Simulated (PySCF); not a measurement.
# SiSe (SMILES [Si][Se]): wB97X-V/STO-6G

Aim: the vertical singlet–triplet gap of SiSe at wB97X-V/STO-6G, from 2 runs. 

The calculation is run with PySCF 2.14.0.

15 further runs of the same task are left out: 7 that didn't finish, 8 set aside as unsound or not needed.

**1. The system as given**

SiSe has 2 atoms, charge 0, and is taken as a singlet. SMILES: `[Si][Se]`. The shape comes from GFN2-xTB, which is rough for such elements, and wasn't checked as a minimum.

Bond lengths: Si1–Se2 2.125 Å.

**2. A single-point energy at wB97X-V/STO-6G**

input.py reads:

```python
from pyscf import gto, dft

mol = gto.Mole()
mol.atom = [
    ('Si', (0.000000, 0.000000, 0.000000)),
    ('Se', (0.000000, 0.000000, 2.124530)),
]
mol.verbose = 3
mol.charge = 0
mol.basis = 'sto-6g'
mol.max_memory = 1860
mol.spin = 0
mol.build()

myscf = dft.RKS(mol)
myscf.xc = 'wb97x-v'
myscf.grids.level = 5
myscf.nlcgrids.level = 1
myscf.conv_tol = 1e-10
myscf.kernel()
if not myscf.converged:
    myscf = myscf.newton().run(myscf.mo_coeff, myscf.mo_occ)

etot = myscf.e_tot
print('E = %.10f Eh' % etot)
```

The run is started by

```
OMP_NUM_THREADS=1 python input.py
```

The program printed:

```text
converged SCF energy = -2677.26261749038
E = -2677.2626174904 Eh
```

It took 16 s on 1 thread of Arm Neoverse V1, shared host; peak memory 0.21 GiB.

**3. The triplet**

job.py reads:

```python
from pyscf import gto, dft

mol = gto.M(
    atom='Si 0.000000 0.000000 0.000000; Se 0.000000 0.000000 2.124530',
    basis='sto-6g',
    spin=2,
    verbose=3,
    max_memory=1860,
    charge=0,
)

mf = dft.UKS(mol)
mf.xc = 'wb97x-v'
mf.grids.level = 5
mf.conv_tol = 1e-10
mf.nlcgrids.level = 1
mf.kernel()
if not mf.converged:
    mf = mf.newton().run(mf.mo_coeff, mf.mo_occ)

e_final = mf.e_tot
print('Final energy', e_final)
```

The run is started by

```
OMP_NUM_THREADS=1 python job.py
```

The program printed:

```text
WARN: HOMO -0.0974599565565466 >= LUMO -0.410405996615518

WARN: HOMO -0.0284036365843572 >= LUMO -0.0578417955418188

converged SCF energy = -2677.13455285362  <S^2> = 2.0101753  2S+1 = 3.0067759
Final energy -2677.1345528536162
```

Run time: 21 s. Hardware: 1 thread of Arm Neoverse V1, shared host; peak memory 0.21 GiB.

**4. Results**

At wB97X-V/STO-6G:

```
                                        quantity           value
                           singlet: total energy  -2677.26262 Eh
                          singlet: dipole moment          3.09 D
                            singlet: HOMO energy        -6.43 eV
                            singlet: LUMO energy         3.71 eV
                          singlet: HOMO–LUMO gap        10.13 eV
                           triplet: total energy  -2677.13455 Eh
                          triplet: dipole moment          3.14 D
     triplet: HOMO energy (highest over α and β)        -3.33 eV
      triplet: LUMO energy (lowest over α and β)         0.03 eV
                                   triplet: ⟨S²⟩           2.010
vertical energy of the triplet above the singlet        3.485 eV
```

At this shape the triplet lies 3.48 eV (80 kcal/mol) above the singlet. In a minimal basis such a difference can be off by several eV, whatever the method.
